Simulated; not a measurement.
# TeWS: the cost of one run

Method: plane waves, PAW.

### Step 1. Starting point

Symmetry: P3m1, No. 156, trigonal system. The conventional cell has a = 3.345 Å, b = 3.345 Å, c = 30.748 Å, α = 90.00°, β = 90.00°, γ = 120.00°. W (site symmetry 3m) is surrounded by 3 S at 2.41 Å and 3 Te at 2.76 Å. Around S (site symmetry 3m) lie 3 W at 2.41 Å. Around Te (site symmetry 3m) lie 3 W at 2.76 Å.

Coordinates:

```cif
data_structure
_symmetry_space_group_name_H-M 'P 1'
_symmetry_Int_Tables_number 1
_cell_length_a 3.3448
_cell_length_b 3.3448
_cell_length_c 30.7479
_cell_angle_alpha 90.000
_cell_angle_beta 90.000
_cell_angle_gamma 120.000
_cell_volume 297.92
loop_
_atom_site_label
_atom_site_type_symbol
_atom_site_fract_x
_atom_site_fract_y
_atom_site_fract_z
_atom_site_occupancy
W1 W 0.00000 0.00000 0.29847 1
S1 S 0.33333 0.66667 0.34532 1
Te1 Te 0.66667 0.33333 0.23432 1
```

The cell was relaxed beforehand with r2SCAN; those runs aren't shown. No spin polarisation is used; should the compound be magnetic, its bands and low-energy spectrum would differ. The cell holds one sheet and vacuum, and is periodic in the plane alone; ε, where given, is a mean over the whole height of the cell, so ε₂ and ε₁ − 1 scale inversely with that height and aren't the sheet's own values. No run includes spin-orbit coupling, which matters for Te, W.

### Step 2. PBE, anion s p, 6×6×1

The input, input.yaml:

```yaml
crystal:
  lattice:
    - [3.3448306309, 0.0, 0.0]
    - [-1.6724153155, 2.8967082977, 0.0]
    - [0.0, 0.0, 30.747860104]
  atoms:
    - { symbol: W, position: [0.0, 0.0, 0.2984740214] }
    - { symbol: S, position: [0.3333333333, 0.6666666667, 0.3453154305] }
    - { symbol: Te, position: [0.6666666667, 0.3333333333, 0.2343204364] }
  periodic: [true, true, false]
kpoints:
  mp_grid: { grid: [9, 9, 1] }
  band_path:
    path:
      - [0, 0, 0]
      - [0.5, 0, 0]
      - [0.3333333333333, 0.3333333333333, 0]
      - [0, 0, 0]
    npoints: 10
hamiltonian:
  xc: pbe
scf:
  occupations: { method: fixed }
  n_extra_bands: 6
output:
  forces: false
  stress: false
  eigenvalues: true
  wannier:
    kmesh: [6, 6, 1]
    projections: [{ species: S, l: s, shell: 3 }, { species: S, l: p, shell: 3 }]
    minimise: true
    write_hr: true
    conv_tol: 1.0e-08
    max_iter: 3000
  write_density: true
  write_potential: true
  elf: true
  volumetric_format: npy
```

Q: Estimate wall time and peak memory on 1 × NVIDIA H100 80GB HBM3 with 2 threads of AMD EPYC 7R13 (Zen 3), shared host.

About 40 s, with a peak of 1.2 GiB on the host.
